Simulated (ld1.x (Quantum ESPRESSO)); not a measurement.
# An ultrasoft potential for Cu, from input to tests

Do these settings give a usable potential? It is generated, then checked for transferability, scattering, ghosts and hardness.

Method: ld1.x (Quantum ESPRESSO) 7.5, LDA (PW92), scalar-relativistic.

## (1) The design

The settings as typed:

```json
{"element": "copper (Cu, Z = 29)", "type": "ultrasoft", "frozen core": "[Ar]", "valence charge": "11", "reference configuration": "3d9 4s2 4p0", "partial waves": "4s (bound): rcut 1.70, rcutus 1.90 bohr; 4s channel at 3.7 Ry: rcut 1.70, rcutus 1.90 bohr; 4p (bound, empty): rcut 2.75, rcutus 3.25 bohr; 4p channel at 2.75 Ry: rcut 2.75, rcutus 3.25 bohr; 3d (bound): rcut 0.90, rcutus 1.00 bohr; 3d channel at 1.9 Ry: rcut 0.90, rcutus 1.00 bohr", "local potential": "all-electron potential smoothed inside 2.90 bohr (lloc = -1)", "core correction": "a·sin(br)/r model core inside 0.95 bohr", "augmentation charge": "PSQ, inside the norm-conserving radii"}
```

## (2) Generation

Cu.in

```
 &input
   title='Cu', zed=29., rel=1, dft='PW', iswitch=3,
   config='[Ar] 3d9 4s2 4p0',
   nld=3, rlderiv=3.55, eminld=-3.0, emaxld=5.0, deld=0.02
 /
 &inputp
   pseudotype=3, tm=.true., lloc=-1, rcloc=2.90,
   nlcc=.true., rcore=0.95,
   which_augfun='PSQ', rmatch_augfun_nc=.true.,
   file_pseudopw='Cu.UPF', file_wfcaegen='ae.wfc', file_wfcncgen='nc.wfc', file_beta='beta', file_chi='chi', file_wfcusgen='us.wfc'
 /
6
4S  1  0   2.00   0.00  1.70  1.90  0.0
4S  1  0   0.00   3.70  1.70  1.90  0.0
4P  2  1   0.00   0.00  2.75  3.25  0.0
4P  2  1   0.00   2.75  2.75  3.25  0.0
3D  3  2   9.00   0.00  0.90  1.00  0.0
3D  3  2   0.00   1.90  0.90  1.00  0.0
 &test
   configts(1)='3d9 4s2 4p0'
 /
```

Launch:

```sh
$ ld1.x < Cu.in > Cu.out
```

The output, Cu.out (without the banner and most projector matrices):

```text
     Program LD1 v.7.5
     --------------------------- All-electron run ----------------------------

     Cu
     scalar relativistic calculation

     atomic number is 29.00
     dft =PW   lsd =0 sic =0 latt =0  beta=0.20 tr2=1.0E-14
     Exchange-correlation= PW
                           (   1   4   0   0   0   0   0)
     mesh =1199 r(mesh) = 100.25372 a.u. xmin = -7.00 dx = 0.01250
     1 Ry =  13.60569312 eV, c = 137.03599908

     n l     nl                  e(Ry)          e(Ha)          e(eV)
     1 0     1S 1( 2.00)      -649.6225      -324.8112     -8838.5637
     2 0     2S 1( 2.00)       -78.3626       -39.1813     -1066.1771
     2 1     2P 1( 6.00)       -67.7768       -33.8884      -922.1500
     3 0     3S 1( 2.00)        -8.7768        -4.3884      -119.4146
     3 1     3P 1( 6.00)        -5.6721        -2.8361       -77.1730
     3 2     3D 1( 9.00)        -0.7198        -0.3599        -9.7938
     4 0     4S 1( 2.00)        -0.4440        -0.2220        -6.0412
     4 1     4P 1( 0.00)        -0.0944        -0.0472        -1.2850

     final scf error:  8.4E-15 reached in  23 iterations

     Etot =   -3304.378870 Ry,   -1652.189435 Ha,  -44958.364869 eV

     Ekin =    3352.184573 Ry,    1676.092286 Ha,   45608.794588 eV
     Encl =   -7951.953890 Ry,   -3975.976945 Ha, -108191.844356 eV
     Eh   =    1424.710991 Ry,     712.355495 Ha,   19384.180526 eV
     Exc  =    -129.320543 Ry,     -64.660272 Ha,   -1759.495628 eV

     normalization and overlap integrals

     s(1S/1S) =  1.000000  <r> =   0.0522  <r2> =    0.0037  r(max) =   0.0341
     s(2S/2S) =  1.000000  <r> =   0.2357  <r2> =    0.0655  r(max) =   0.1960
     s(2P/2P) =  1.000000  <r> =   0.2067  <r2> =    0.0524  r(max) =   0.1585
     s(3S/3S) =  1.000000  <r> =   0.7106  <r2> =    0.5841  r(max) =   0.6112
     s(3P/3P) =  1.000000  <r> =   0.7453  <r2> =    0.6570  r(max) =   0.6189
     s(3D/3D) =  1.000000  <r> =   0.9585  <r2> =    1.2496  r(max) =   0.5961
     s(4S/4S) =  1.000000  <r> =   2.7036  <r2> =    8.5654  r(max) =   2.1334
     s(4P/4P) =  1.000000  <r> =   4.1802  <r2> =   21.3309  r(max) =   3.0655

     ------------------------ End of All-electron run ------------------------

     --------------------- Generating US pseudopotential ---------------------

      Generating local potential from pseudized AE potential:
      Matching radius rcloc =   2.9000

      Local pseudo, rcloc= 2.880 Estimated cut-off energy=     2.93 Ry

      Computing core charge for nlcc:

       r > 0.96 : true rho core
       r < 0.96 : rho core = a sin(br)/r    a=  12.23  b=   2.69

      Integrated core pseudo-charge :   6.20
      Wfc-us  4S rcutus= 1.883  Estimated cut-off energy=    12.04 Ry
      Wfc-us  4S rcutus= 1.883  Estimated cut-off energy=    19.95 Ry
      Wfc-us  4P rcutus= 3.263  Estimated cut-off energy=     7.07 Ry
      Wfc-us  4P rcutus= 3.263  Estimated cut-off energy=     6.95 Ry
      Wfc-us  3D rcutus= 1.008  Estimated cut-off energy=   112.71 Ry
      Wfc-us  3D rcutus= 1.008  Estimated cut-off energy=   133.16 Ry

     Q pseudized with Bessel functions
     Expected ecutrho=     633.6585 due to l1=  2   l2=  2

     ------------------- End of pseudopotential generation -------------------

     [... the all-electron block is printed once more ...]


     Computing logarithmic derivative in   3.53946
     Computing logarithmic derivative in   3.53946
     Computing the partial wave expansion
     R is outside the sphere for l=    0 j= 0.00
     R is outside the sphere for l=    0 j= 0.00
     R is outside the sphere for l=    1 j= 0.00
     R is outside the sphere for l=    1 j= 0.00
     R is outside the sphere for l=    2 j= 0.00
     R is outside the sphere for l=    2 j= 0.00

     ---------------------- Testing the pseudopotential ----------------------

     Cu
     scalar relativistic calculation

     atomic number is 29.00   valence charge is 11.00
     dft =PW   lsd =0 sic =0 latt =0  beta=0.20 tr2=1.0E-14
     mesh =1199 r(mesh) = 100.25372 xmin = -7.00 dx = 0.01250

     n l     nl             e AE (Ry)        e PS (Ry)    De AE-PS (Ry)
     3 2     3D   1( 9.00)       -0.71983       -0.71983        0.00000
     1 0     4S   1( 2.00)       -0.44402       -0.44402        0.00000
     2 1     4P   1( 0.00)       -0.09445       -0.09445        0.00000

     eps = 2.8E-15  iter =  4

     Etot =   -3304.378870 Ry,   -1652.189435 Ha,  -44958.364869 eV
     Etotps =  -115.660811 Ry,     -57.830406 Ha,   -1573.645504 eV

     Ekin =      84.026367 Ry,      42.013183 Ha,    1143.236960 eV
     Encl =    -201.196091 Ry,    -100.598046 Ha,   -2737.412277 eV
     Ehrt =     101.584213 Ry,      50.792106 Ha,    1382.123626 eV
     Ecxc =     -31.244517 Ry,     -15.622259 Ha,    -425.103316 eV
     (Ecc =      -9.764144 Ry,      -4.882072 Ha,    -132.847944 eV)
     Epseu=     -68.830782 Ry,     -34.415391 Ha,    -936.490497 eV

     ---------------------- End of pseudopotential test ----------------------
```

Wall time 1.8 s (1 thread of Neoverse-V1, shared host). This counts the later configuration tests of the new file too.

All-electron and pseudo partial waves u(r) = r·R(r), from the program's wave files:

```
r (bohr)    4s AE   4s PS    4p AE   4p PS
   0.163   0.1703  0.0356   0.0865  0.0054
   0.325  -0.0870  0.0747  -0.0734  0.0213
   0.488  -0.2735  0.1208  -0.1655  0.0468
   0.650  -0.2328  0.1750  -0.1510  0.0804
   0.813  -0.0772  0.2382  -0.0805  0.1207
   0.975   0.1031  0.3079   0.0079  0.1652
   1.138   0.2683  0.3817   0.0967  0.2121
   1.300   0.4019  0.4544   0.1769  0.2590
   1.463   0.5035  0.5219   0.2471  0.3043
   1.625   0.5745  0.5785   0.3061  0.3460
   1.788   0.6208  0.6209   0.3552  0.3833
   1.950   0.6462  0.6462   0.3950  0.4151
   2.113   0.6555  0.6555   0.4269  0.4413
   2.275   0.6523  0.6523   0.4516  0.4617
   2.438   0.6395  0.6395   0.4703  0.4770
   2.600   0.6198  0.6198   0.4836  0.4877
   2.763   0.5949  0.5949   0.4924  0.4944
   2.925   0.5668  0.5668   0.4972  0.4980
   3.088   0.5364  0.5364   0.4987  0.4988
   3.250   0.5050  0.5050   0.4972  0.4972
   3.413   0.4731  0.4731   0.4933  0.4933
   3.575   0.4415  0.4415   0.4873  0.4873
   3.738   0.4104  0.4104   0.4795  0.4795
   3.900   0.3804  0.3804   0.4703  0.4703
   4.063   0.3515  0.3515   0.4598  0.4598
   4.225   0.3242  0.3242   0.4485  0.4485
```

## (3) Testing the new file in other configurations

Cu.test.in

```
 &input
   title='Cu', zed=29., rel=1, dft='PW', iswitch=2,
   config='[Ar] 3d9 4s2 4p0'
 /
 &test
   file_pseudo='Cu.UPF', nconf=10,
   configts(1)='3d9 4s2 4p0',
   configts(2)='3d10 4s1 4p0',
   configts(3)='3d10 4s0 4p0',
   configts(4)='3d9 4s0 4p0',
   configts(5)='3d9 4s1 4p1',
   configts(6)='3d9 4s1 4p0',
   configts(7)='3d10 4s0 4p1',
   configts(8)='3d10 4s0.5 4p0',
   configts(9)='3d9 4s2 4p0', lsdts(9)=1,
   configts(10)='3d10 4s1 4p0', lsdts(10)=1
 /
```

Launch:

```sh
$ ld1.x < Cu.test.in > Cu.test.out
```

Cu.test.out, the pseudopotential blocks, each with the warnings that came before it:

```text
     ---------------------- Testing the pseudopotential ----------------------

     Cu
     scalar relativistic calculation

     atomic number is 29.00   valence charge is 11.00
     dft =PW   lsd =0 sic =0 latt =0  beta=0.20 tr2=1.0E-14
     mesh =1199 r(mesh) = 100.25372 xmin = -7.00 dx = 0.01250

     n l     nl             e AE (Ry)        e PS (Ry)    De AE-PS (Ry)
     3 2     3D   1( 9.00)       -0.71983       -0.71983        0.00000
     1 0     4S   1( 2.00)       -0.44402       -0.44402        0.00000
     2 1     4P   1( 0.00)       -0.09445       -0.09445        0.00000

     eps = 2.6E-15  iter =  4

     Etot =   -3304.378870 Ry,   -1652.189435 Ha,  -44958.364869 eV
     Etotps =  -115.660811 Ry,     -57.830406 Ha,   -1573.645504 eV

     Ekin =      84.026367 Ry,      42.013183 Ha,    1143.236960 eV
     Encl =    -201.196091 Ry,    -100.598046 Ha,   -2737.412277 eV
     Ehrt =     101.584213 Ry,      50.792106 Ha,    1382.123626 eV
     Ecxc =     -31.244517 Ry,     -15.622259 Ha,    -425.103316 eV
     (Ecc =      -9.764144 Ry,      -4.882072 Ha,    -132.847944 eV)
     Epseu=     -68.830782 Ry,     -34.415391 Ha,    -936.490497 eV

     ---------------------- End of pseudopotential test ----------------------

     Warning: n=3, l=2 expected 0 nodes, found 1
     ---------------------- Testing the pseudopotential ----------------------

     Cu
     [...]
     n l     nl             e AE (Ry)        e PS (Ry)    De AE-PS (Ry)
     3 2     3D   1(10.00)       -0.39130       -0.36264       -0.02866  !
     1 0     4S   1( 1.00)       -0.35707       -0.36644        0.00937  !
     2 1     4P   1( 0.00)       -0.05745       -0.06221        0.00476

     eps = 3.5E-15  iter = 15

     Etot =   -3304.526658 Ry,   -1652.263329 Ha,  -44960.375630 eV
     Etotps =  -115.785855 Ry,     -57.892927 Ha,   -1575.346810 eV
     dEtot_ae =      -0.147788 Ry
     dEtot_ps =      -0.125044 Ry,   Delta E=      -0.022745 Ry

     [...]
     ---------------------- End of pseudopotential test ----------------------

     ---------------------- Testing the pseudopotential ----------------------

     Cu
     [...]
     n l     nl             e AE (Ry)        e PS (Ry)    De AE-PS (Ry)
     3 2     3D   1(10.00)       -1.02948       -0.98779       -0.04169  !
     1 0     4S   1( 0.00)       -0.89312       -0.91008        0.01695  !
     2 1     4P   1( 0.00)       -0.48709       -0.50378        0.01669  !

     eps = 1.7E-15  iter = 11

     Etot =   -3303.907250 Ry,   -1651.953625 Ha,  -44951.948146 eV
     Etotps =  -115.153718 Ry,     -57.576859 Ha,   -1566.746153 eV
     dEtot_ae =       0.471620 Ry
     dEtot_ps =       0.507093 Ry,   Delta E=      -0.035473 Ry

     [...]
     ---------------------- End of pseudopotential test ----------------------

     ---------------------- Testing the pseudopotential ----------------------

     Cu
     [...]
     n l     nl             e AE (Ry)        e PS (Ry)    De AE-PS (Ry)
     3 2     3D   1( 9.00)       -2.20390       -2.19244       -0.01146  !
     1 0     4S   1( 0.00)       -1.65698       -1.65963        0.00265
     2 1     4P   1( 0.00)       -1.13058       -1.13562        0.00504  !

     eps = 7.7E-16  iter =  7

     Etot =   -3302.313118 Ry,   -1651.156559 Ha,  -44930.258882 eV
     Etotps =  -113.593286 Ry,     -56.796643 Ha,   -1545.515386 eV
     dEtot_ae =       2.065752 Ry
     dEtot_ps =       2.067526 Ry,   Delta E=      -0.001774 Ry

     [...]
     ---------------------- End of pseudopotential test ----------------------

     ---------------------- Testing the pseudopotential ----------------------

     Cu
     [...]
     n l     nl             e AE (Ry)        e PS (Ry)    De AE-PS (Ry)
     3 2     3D   1( 9.00)       -0.86995       -0.87086        0.00092
     1 0     4S   1( 1.00)       -0.54185       -0.54152       -0.00033
     2 1     4P   1( 1.00)       -0.16592       -0.16592        0.00000

     eps = 3.7E-15  iter = 10

     Etot =   -3304.016513 Ry,   -1652.008256 Ha,  -44953.434749 eV
     Etotps =  -115.298581 Ry,     -57.649291 Ha,   -1568.717112 eV
     dEtot_ae =       0.362357 Ry
     dEtot_ps =       0.362230 Ry,   Delta E=       0.000127 Ry

     [...]
     ---------------------- End of pseudopotential test ----------------------

     ---------------------- Testing the pseudopotential ----------------------

     Cu
     [...]
     n l     nl             e AE (Ry)        e PS (Ry)    De AE-PS (Ry)
     3 2     3D   1( 9.00)       -1.41168       -1.40736       -0.00433
     1 0     4S   1( 1.00)       -1.02369       -1.02424        0.00055
     2 1     4P   1( 0.00)       -0.58057       -0.58177        0.00120

     eps = 3.2E-16  iter =  7

     Etot =   -3303.651818 Ry,   -1651.825909 Ha,  -44948.472821 eV
     Etotps =  -114.933470 Ry,     -57.466735 Ha,   -1563.749520 eV
     dEtot_ae =       0.727052 Ry
     dEtot_ps =       0.727341 Ry,   Delta E=      -0.000289 Ry

     [...]
     ---------------------- End of pseudopotential test ----------------------

     ---------------------- Testing the pseudopotential ----------------------

     Cu
     [...]
     n l     nl             e AE (Ry)        e PS (Ry)    De AE-PS (Ry)
     3 2     3D   1(10.00)       -0.54434       -0.50399       -0.04036  !
     1 0     4S   1( 0.00)       -0.46407       -0.47066        0.00659  !
     2 1     4P   1( 1.00)       -0.13615       -0.13953        0.00338

     eps = 3.2E-15  iter = 13

     Etot =   -3304.213952 Ry,   -1652.106976 Ha,  -44956.121042 eV
     Etotps =  -115.469055 Ry,     -57.734528 Ha,   -1571.036532 eV
     dEtot_ae =       0.164918 Ry
     dEtot_ps =       0.191756 Ry,   Delta E=      -0.026838 Ry

     [...]
     ---------------------- End of pseudopotential test ----------------------

     ---------------------- Testing the pseudopotential ----------------------

     Cu
     [...]
     n l     nl             e AE (Ry)        e PS (Ry)    De AE-PS (Ry)
     3 2     3D   1(10.00)       -0.69561       -0.66117       -0.03444  !
     1 0     4S   1( 0.50)       -0.61662       -0.62904        0.01242  !
     2 1     4P   1( 0.00)       -0.26077       -0.27038        0.00961  !

     eps = 5.4E-15  iter = 11

     Etot =   -3304.284200 Ry,   -1652.142100 Ha,  -44957.076812 eV
     Etotps =  -115.537947 Ry,     -57.768974 Ha,   -1571.973852 eV
     dEtot_ae =       0.094670 Ry
     dEtot_ps =       0.122864 Ry,   Delta E=      -0.028194 Ry

     [...]
     ---------------------- End of pseudopotential test ----------------------

     ---------------------- Testing the pseudopotential ----------------------

     Cu
     [...]
     n l     nl             e AE (Ry)        e PS (Ry)    De AE-PS (Ry)
     3 2     3D   1( 5.00)       -0.75392       -0.76713        0.01320  !
     1 0     4S   1( 1.00)       -0.44992       -0.45019        0.00028
     2 1     4P   1( 0.00)       -0.09631       -0.09598       -0.00033
     3 2     3D   2( 4.00)       -0.68257       -0.66825       -0.01432  !
     1 0     4S   2( 1.00)       -0.43793       -0.43777       -0.00016
     2 1     4P   2( 0.00)       -0.09264       -0.09304        0.00040

     eps = 8.9E-15  iter =  9

     Etot =   -3304.396707 Ry,   -1652.198353 Ha,  -44958.607550 eV
     Etotps =  -115.685525 Ry,     -57.842762 Ha,   -1573.981751 eV
     dEtot_ae =      -0.017837 Ry
     dEtot_ps =      -0.024714 Ry,   Delta E=       0.006877 Ry

     [...]
     ---------------------- End of pseudopotential test ----------------------

     ---------------------- Testing the pseudopotential ----------------------

     Cu
     [...]
     n l     nl             e AE (Ry)        e PS (Ry)    De AE-PS (Ry)
     3 2     3D   1( 5.00)       -0.39214       -0.36331       -0.02883  !
     1 0     4S   1( 1.00)       -0.38067       -0.39015        0.00947  !
     2 1     4P   1( 0.00)       -0.07233       -0.07754        0.00521  !
     3 2     3D   2( 5.00)       -0.38084       -0.35265       -0.02819  !
     1 0     4S   2( 0.00)       -0.32150       -0.33122        0.00972  !
     2 1     4P   2( 0.00)       -0.03463       -0.03919        0.00455

     eps = 2.5E-15  iter = 17

     Etot =   -3304.541259 Ry,   -1652.270630 Ha,  -44960.574283 eV
     Etotps =  -115.800404 Ry,     -57.900202 Ha,   -1575.544756 eV
     dEtot_ae =      -0.162389 Ry
     dEtot_ps =      -0.139592 Ry,   Delta E=      -0.022796 Ry

     [...]
     ---------------------- End of pseudopotential test ----------------------
```

Energies count from the reference configuration 3d9 4s2 4p0; the error is all-electron less pseudo. Spin-polarised rows fill open shells by Hund's rule and count from the unpolarised reference. A star marks tests that logged a warning.

| valence configuration | charge | ΔE all-electron (eV) | error AE − PS (meV) |
| --- | --- | --- | --- |
| 3d10 4s1 4p0 * | 0 | -2.011 | -309 |
| 3d10 4s0 4p0 | +1 | 6.417 | -483 |
| 3d9 4s0 4p0 | +2 | 28.106 | -24 |
| 3d9 4s1 4p1 | 0 | 4.930 | +1.7 |
| 3d9 4s1 4p0 | +1 | 9.892 | -3.9 |
| 3d10 4s0 4p1 | 0 | 2.244 | -365 |
| 3d10 4s0.5 4p0 | +0.5 | 1.288 | -384 |
| 3d9 4s2 4p0 (spin-polarised) | 0 | -0.243 | +94 |
| 3d10 4s1 4p0 (spin-polarised) | 0 | -2.209 | -310 |

## (4) Scattering by logarithmic derivatives

Taken from the files of the generation run. The phase is arctan(r·u′/u) with u = r·R, unwrapped, with energies in Ry. A pole is an energy at which the radial function vanishes at the test radius. The pseudo phase is shifted by a multiple of π to meet the all-electron one at the reference energy. Levels narrower than the energy grid can be missing from the poles. The last column is the largest difference on the grid between −1 and +1 Ry.

```tsv
channel	radius (bohr)	reference (Ry)	poles AE	poles PS	window around the reference with phases within 0.05 rad (Ry)	largest difference near zero (rad)
s	3.54	-0.44	-0.06, 3.61	-0.06, 3.61, 4.57	below 4.5	0.000
p	3.54	-0.09	0.64, 4.40	0.64, 4.29	the whole range	0.003
d	3.54	-0.72	-0.70, 1.91	-0.70, 1.91	below 3.5	0.004
```

Phases (rad) along the scan:

```
E (Ry)    d AE    d PS    s AE    s PS
 -3.00   1.412   1.412   1.394   1.394
 -2.52   1.398   1.398   1.373   1.373
 -2.04   1.380   1.380   1.343   1.343
 -1.56   1.354   1.354   1.291   1.291
 -1.08   1.310   1.311   1.163   1.163
 -0.60  -1.819  -1.819   0.073   0.073
 -0.12  -1.968  -1.968  -1.534  -1.534
  0.36  -2.328  -2.326  -1.732  -1.732
  0.84  -3.877  -3.874  -1.912  -1.912
  1.32  -4.518  -4.518  -2.456  -2.459
  1.80  -4.688  -4.688  -4.050  -4.053
  2.28  -4.788  -4.788  -4.477  -4.478
  2.76  -4.898  -4.897  -4.607  -4.607
  3.24  -5.154  -5.143  -4.675  -4.675
  3.72  -6.712  -6.611  -4.722  -4.722
  4.20  -7.565  -7.543  -4.764  -4.764
  4.68  -7.724  -7.712  -4.810  -7.941
```

## (5) Plane-wave convergence, by spherical Bessel functions

A separate test, outside the generator: the pseudo-atom's Hamiltonian at the reference potential is diagonalised in spherical Bessel functions j_l(qr) that vanish at 20 bohr, with q² up to the cutoff.

All-electron valence levels (Ry): 4s -0.4440, 4p -0.0945, 3d -0.7198. The lowest levels of each channel (Ry) by cutoff; the last column sums, over occupied levels, occupation times the distance from the level at 400 Ry. A positive value at high cutoff is not a bound level.

```
cutoff (Ry)     s #1     p #1     d #1    f #1  Σ f·Δε (mRy)
          8  -0.4414  -0.0944   0.0662  0.1150        7080.3
         21  -0.4440  -0.0945   0.0655  0.1150        7068.9
         45  -0.4440  -0.0945  -0.1149  0.1150        5444.5
         90  -0.4440  -0.0945  -0.7114  0.1150          76.7
        140  -0.4440  -0.0945  -0.7189  0.1150           9.3
        160  -0.4440  -0.0945  -0.7195  0.1150           3.9
        230  -0.4440  -0.0945  -0.7198  0.1150           1.0
        300  -0.4440  -0.0945  -0.7199  0.1150           0.2
        400  -0.4440  -0.0945  -0.7199  0.1150           0.0
```

The sum stays within 10 mRy from 140 Ry and within 1 mRy from 230 Ry. The sum leaves out empty levels, which can need more. Ghost test: no level below the all-electron spectrum of its channel (s, p, d, f tested).

## (6) Summary of results

| quantity | value |
| --- | --- |
| cutoffs for 10 and 1 mRy, occupied levels | 140 Ry and 230 Ry |
| bound ghosts | none found |
| largest test error (AE − PS), unpolarised tests | -483 meV, for 3d10 4s0 4p0 |
| largest phase difference near zero energy, channels read | 0.004 rad |
| lowest eigenvalue of the overlap (Bessel basis) | 0.665 (s) |
| density cutoff estimated by the generator | 634 Ry |

In words: The worst unpolarised test, 3d10 4s0 4p0, is off by 483 meV on 6.4 eV; by total energies transferability rates as poor. The potential is very hard: the looser tolerance needs 140 Ry. The slowest occupied level is 3d: taken alone it needs 160 Ry to come within 1 mRy, against 10 Ry for 4s. The Bessel-basis test finds no level below the valence levels. Near zero energy the phases of the channels with partial waves agree within 0.004 rad.
